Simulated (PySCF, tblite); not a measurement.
# C4H8BF: geometry, infrared bands and NMR shifts

Wanted: the infrared bands and NMR shifts of C4H8BF (`FBC1CCC1`), by calculation.

Programs: tblite 0.8.0 and PySCF 2.14.0, with density-fitted response routines of our own. Each step states its level of theory. These are calculated values for one molecule in the gas phase, unless marked as measured. Atoms are numbered from 0 throughout.

## 1. Starting geometry

14 atoms, charge 0, multiplicity 1; geometry from: force field or distance geometry start.

Bonds of the start (Å): F0–B1 1.45, B1–C2 1.54, C2–C3 1.53, C3–C4 1.53, C4–C5 1.52, C5–C2 1.53, B1–H6 1.18, C2–H7 1.12, C3–H8 1.08, C3–H9 1.12, C4–H10 1.09, C4–H11 1.12, C5–H12 1.11, C5–H13 1.09.

## 2. Geometry optimisation with GFN2-xTB

Job settings and geometry (Å):

```
{"job": {"kind": "relax", "xc": "GFN2-xTB", "basis": "xTB"}, "charge": 0, "multiplicity": 1}
F      2.046800    -1.869000     0.459400
B      1.905400    -0.534600    -0.090900
C      0.497500    -0.035600    -0.473900
C     -0.108000     1.069100     0.395500
C     -1.440000     0.468900    -0.047500
C     -0.693000    -0.857800     0.028200
H      2.906300     0.066700    -0.278700
H      0.335400     0.125400    -1.567900
H      0.085400     2.085800     0.076100
H      0.035600     0.853500     1.484200
H     -2.280600     0.586000     0.632200
H     -1.606000     0.833200    -1.098800
H     -0.642200    -1.147200     1.101400
H     -1.043400    -1.644700    -0.641600
```

Command:

```sh
$ OMP_NUM_THREADS=1 python probes_run.py task.json out
```

The driver reads the jobs from task.json and runs them one after another.

The log of the run:

```text
step      E/eV     max force
  0    -506.16282    3.206
  1    -506.51067    1.629
  2    -506.62729    3.072
  3    -506.72659    0.639
  4    -506.77937    0.490
  5    -506.82900    0.610
  6    -506.84984    0.522
  7    -506.88272    0.362
  8    -506.89966    0.378
  9    -506.91355    0.322
 10    -506.92621    0.279
 11    -506.94217    0.358
 12    -506.96031    0.362
 13    -506.97770    0.343
 14    -506.99018    0.223
 15    -506.99851    0.206
 16    -507.00523    0.213
 17    -507.01131    0.198
 18    -507.01721    0.198
 19    -507.02350    0.234
 20    -507.02968    0.178
 21    -507.03431    0.165
 22    -507.03725    0.160
 23    -507.03965    0.148
 24    -507.04263    0.136
 25    -507.04651    0.153
 26    -507.05085    0.147
 27    -507.05527    0.166
 28    -507.06023    0.186
 29    -507.06576    0.173
 30    -507.07071    0.151
 31    -507.07425    0.124
 32    -507.07706    0.140
 33    -507.08020    0.137
 34    -507.08327    0.137
 35    -507.08546    0.092
 36    -507.08652    0.051
 37    -507.08706    0.071
 38    -507.08751    0.090
 39    -507.08803    0.057
 40    -507.08838    0.030
 41    -507.08848    0.022
 42    -507.08857    0.022
 43    -507.08866    0.019
 44    -507.08872    0.015
 45    -507.08875    0.010
 46    -507.08877    0.007
```

The steps of the relaxation: (not every step is listed)

```csv
step,energy from step 0 (eV),largest force (eV/Å)
0,0.0000,3.2063
1,-0.3478,1.6286
2,-0.4645,3.0722
3,-0.5638,0.6391
4,-0.6165,0.4895
5,-0.6662,0.6103
6,-0.6870,0.5222
7,-0.7199,0.3624
8,-0.7368,0.3784
11,-0.7793,0.3580
14,-0.8274,0.2233
17,-0.8485,0.1980
20,-0.8669,0.1784
23,-0.8768,0.1478
26,-0.8880,0.1473
29,-0.9029,0.1728
32,-0.9142,0.1405
35,-0.9226,0.0916
38,-0.9247,0.0905
41,-0.9257,0.0217
42,-0.9257,0.0224
43,-0.9258,0.0190
44,-0.9259,0.0152
45,-0.9259,0.0105
46,-0.9260,0.0073
```

Close pairs (by a distance rule), those that changed most:

```csv
bond,before (Å),after (Å),change (Å)
F0–B1,1.450,1.317,-0.134
C4–H11,1.125,1.089,-0.036
B1–C2,1.542,1.573,+0.031
C3–H9,1.119,1.088,-0.031
C5–H12,1.113,1.088,-0.024
C2–H7,1.118,1.094,-0.024
C2–C3,1.531,1.554,+0.023
C2–C5,1.531,1.545,+0.014
```

The final coordinates are the input of the step that follows.

## 3. Vibrational analysis with GFN2-xTB

Job settings and geometry (Å):

```
{"job": {"kind": "ir", "xc": "GFN2-xTB", "basis": "xTB"}, "charge": 0, "multiplicity": 1}
F      1.982365    -1.813208     0.661182
B      1.903723    -0.607693     0.137677
C      0.548527    -0.104381    -0.483607
C     -0.089856     1.154580     0.166114
C     -1.446684     0.437982     0.189865
C     -0.760784    -0.876890    -0.205526
H      2.878103     0.048002     0.194028
H      0.670010     0.068644    -1.556550
H     -0.037912     2.065487    -0.425844
H      0.300960     1.361041     1.160816
H     -1.959084     0.435843     1.149716
H     -2.132442     0.805132    -0.571571
H     -0.666421    -1.578703     0.620745
H     -1.191184    -1.396309    -1.059211
```

The log of the run:

```text
mode    cm-1     km/mol
  1      17.5      0.09
  2      73.9      0.07
  3     173.3      1.71
  4     266.7      0.44
  5     494.3      6.81
  6     653.7     16.81
  7     723.3     91.95
  8     792.0      2.08
  9     823.6      2.75
 10     866.0     10.68
 11     990.7     18.71
 12     996.5      6.03
 13    1031.5     22.33
 14    1042.5      4.17
 15    1045.4     27.48
 16    1077.2      7.06
 17    1124.5      3.55
 18    1183.0      2.02
 19    1189.2      2.80
 20    1210.8      2.74
 21    1236.2     14.15
 22    1247.2      0.89
 23    1263.0      0.97
 24    1277.0    108.91
 25    1297.1    259.00
 26    1475.8      0.10
 27    1481.1      0.04
 28    1497.7      0.16
 29    2598.3    147.89
 30    2940.8     23.15
 31    2992.9      2.71
 32    3003.4      6.31
 33    3012.8     32.09
 34    3015.7     99.67
 35    3018.2     49.88
 36    3020.7     76.27
```

Which atoms move in the most intense modes:

```csv
cm⁻¹,km/mol,atoms
723,92.0,"H6 43 %, B1 35 %"
1277,108.9,"B1 24 %, H12 18 %, C5 12 %"
1297,259.0,"B1 41 %, C2 23 %, F0 10 %"
2598,147.9,H6 92 %
3013,32.1,"H10 39 %, H8 25 %, H11 17 %"
3016,99.7,"H9 36 %, H13 28 %, H10 14 %, H8 11 %"
3018,49.9,"H11 39 %, H8 30 %, H13 17 %"
3021,76.3,"H12 66 %, H10 13 %"
```

## 4. NMR shieldings: PBE0/pcSseg-1

The job, as its differences from that of step 3:

```diff
@@ -1,2 +1,2 @@
-{"job": {"kind": "ir", "xc": "GFN2-xTB", "basis": "xTB"}, "charge": 0, "multiplicity": 1}
+{"job": {"kind": "nmr", "xc": "PBE0", "basis": "pcSseg-1"}, "charge": 0, "multiplicity": 1}
 F      1.982365    -1.813208     0.661182
```

With the program's defaults for keys left out, this is: GIAO PBE0/pcSseg-1 NMR shielding, non-relativistic, gas phase.

The log of the run:

```text
coarse grid: 11480 points
cycle   1  E = -281.5061070856  dE =  6.199e-01  |g| = 5.068e-01  |ddm| = 3.242e+00
cycle   2  E = -281.4703792972  dE =  3.573e-02  |g| = 7.085e-01  |ddm| = 8.735e-01
cycle   3  E = -281.5582207628  dE = -8.784e-02  |g| = 5.206e-02  |ddm| = 5.093e-01
cycle   4  E = -281.5585917756  dE = -3.710e-04  |g| = 2.901e-02  |ddm| = 5.615e-02
cycle   5  E = -281.5587655219  dE = -1.737e-04  |g| = 5.430e-03  |ddm| = 2.520e-02
cycle   6  E = -281.5587718106  dE = -6.289e-06  |g| = 8.123e-04  |ddm| = 5.286e-03
final grid: 110624 points
cycle   7  E = -281.5998286304  dE = -4.878e-05  |g| = 8.145e-03  |ddm| = 2.739e-02
cycle   8  E = -281.5998182660  dE =  1.036e-05  |g| = 1.046e-02  |ddm| = 1.592e-02
cycle   9  E = -281.5998457283  dE = -2.746e-05  |g| = 4.636e-04  |ddm| = 8.751e-03
cycle  10  E = -281.5998457699  dE = -4.166e-08  |g| = 1.714e-04  |ddm| = 5.719e-04
cycle  11  E = -281.5998457737  dE = -3.807e-09  |g| = 7.096e-05  |ddm| = 1.531e-04
cycle  12  E = -281.5998457745  dE = -8.035e-10  |g| = 1.090e-05  |ddm| = 4.895e-05
converged SCF energy = -281.5998457745

GIAO shielding tensors (ppm)
atom      isotropic    diamagn.    paramagn.     s11        s22        s33       span
  0 F      182.550     467.494    -284.944    -15.070     64.751    497.968    513.038
  1 B       45.466     188.873    -143.406    -15.997     63.818     88.578    104.575
  2 C      158.476     254.421     -95.944    138.889    162.188    174.352     35.462
  3 C      165.264     248.309     -83.045    143.523    168.832    183.438     39.916
  4 C      167.001     249.402     -82.401    153.842    165.614    181.546     27.704
  5 C      166.159     248.434     -82.275    149.306    166.085    183.084     33.778
  6 H       26.281      28.571      -2.290     24.075     25.322     29.445      5.370
  7 H       29.406      31.759      -2.353     26.783     27.820     33.616      6.833
  8 H       29.523      30.393      -0.870     26.346     26.464     35.760      9.413
  9 H       29.635      31.024      -1.389     26.841     27.920     34.144      7.304
 10 H       29.851      29.955      -0.104     26.453     26.786     36.313      9.860
 11 H       29.471      30.220      -0.748     26.511     27.329     34.575      8.064
 12 H       29.331      31.073      -1.741     25.980     28.442     33.572      7.592
 13 H       29.777      30.480      -0.704     26.245     27.052     36.032      9.787
```

It took 26 s on 1 thread of Arm Neoverse N1, shared host; peak memory 0.69 GiB.

Shifts follow as δ = σ(reference) − σ, with reference shieldings (ppm) from runs at the same level and on the same kind of geometry: ¹H TMS 31.72, ¹³C TMS 186.9, ¹⁹F CFCl3 170.9, ¹¹B BF3·OEt2 100.1. The references are single molecules in the gas phase, so shifts against H2O, NH3, PH3, H3PO4 or CFCl3 are not on the usual liquid scales and can be off by tens of ppm. Atoms listed in one row are averaged.

```csv
atoms,environment,σ (ppm),δ (ppm),δ scaled to CDCl3
C2,sp3 CH bonded to B,158.5,28.4,25.9
"C3, C5",sp3 CH2 in a ring,165.7,21.2,18.8
C4,sp3 CH2 in a ring,167.0,19.9,17.5
H6,"hydrogen on a boron bonded to C, F",26.28,5.44,–
H7,hydrogen on an sp3 CH bonded to B,29.41,2.31,2.28
H11,hydrogen on an sp3 CH2 in a ring,29.47,2.25,2.22
"H9, H12",hydrogen on an sp3 CH2 in a ring,29.48,2.23,2.21
"H8, H13",hydrogen on an sp3 CH2 in a ring,29.65,2.07,2.05
H10,hydrogen on an sp3 CH2 in a ring,29.85,1.87,1.86
F0,fluorine bonded to B,182.5,-11.6,–
B1,"boron bonded to C, F, H",45.5,54.6,–
```

The scaled column applies a straight-line fit of computed shieldings to shifts measured in CDCl3, and one for carbons that bear F (root-mean-square error 0.16 ppm for H, 1.9 ppm for C).

Charges from the same density, by scheme (e):

```csv
atoms,Mulliken,IAO,Hirshfeld,ESP fit
F0,-0.28,-0.30,-0.12,-0.24
B1,0.57,0.42,0.23,0.42
C2,-0.49,-0.29,-0.10,-0.02
"C3, C5",-0.18,-0.25,-0.07,-0.12
C4,-0.22,-0.26,-0.07,0.08
```

Mayer bond orders: F0–B1 1.15, B1–C2 0.94, C2–C3 1.01, C3–C4 1.05, C4–C5 1.05, C5–C2 1.02.

Ring of atoms C2, C3, C4, C5: NICS(0) 0.3, NICS(1) 0.1, NICS(1)zz 5.1 ppm (means of both faces).

## 5. What came out

```
                                                               quantity                                   value
                              strongest single infrared mode (GFN2-xTB)                   1297 cm⁻¹, 259 km/mol
                                           zero-point energy (GFN2-xTB)                           71.7 kcal/mol
¹³C shifts against TMS (PBE0/pcSseg-1, means over atoms taken as alike)                    28.4, 21.2, 19.9 ppm
 ¹H shifts against TMS (PBE0/pcSseg-1, means over atoms taken as alike)  5.44, 2.31, 2.25, 2.23, 2.07, 1.87 ppm
                               ¹⁹F shifts against CFCl3 (PBE0/pcSseg-1)                               -11.6 ppm
                            ¹¹B shifts against BF3·OEt2 (PBE0/pcSseg-1)                                54.6 ppm
```

In words: The optimisation took 46 steps and gained 0.926 eV; among the close pairs (by a distance rule), F0–B1 changed most, from 1.450 to 1.317 Å. No mode is imaginary among the 36: a minimum at this level. The strongest single mode, at 1297 cm⁻¹, is carried by B1, C2, F0. Unscaled tight-binding wavenumbers are off by several per cent, some by more. Its intensities can rank the bands wrongly. At PBE0/pcSseg-1: The largest span, 513 ppm, is at F0, where the paramagnetic term is -285 ppm.
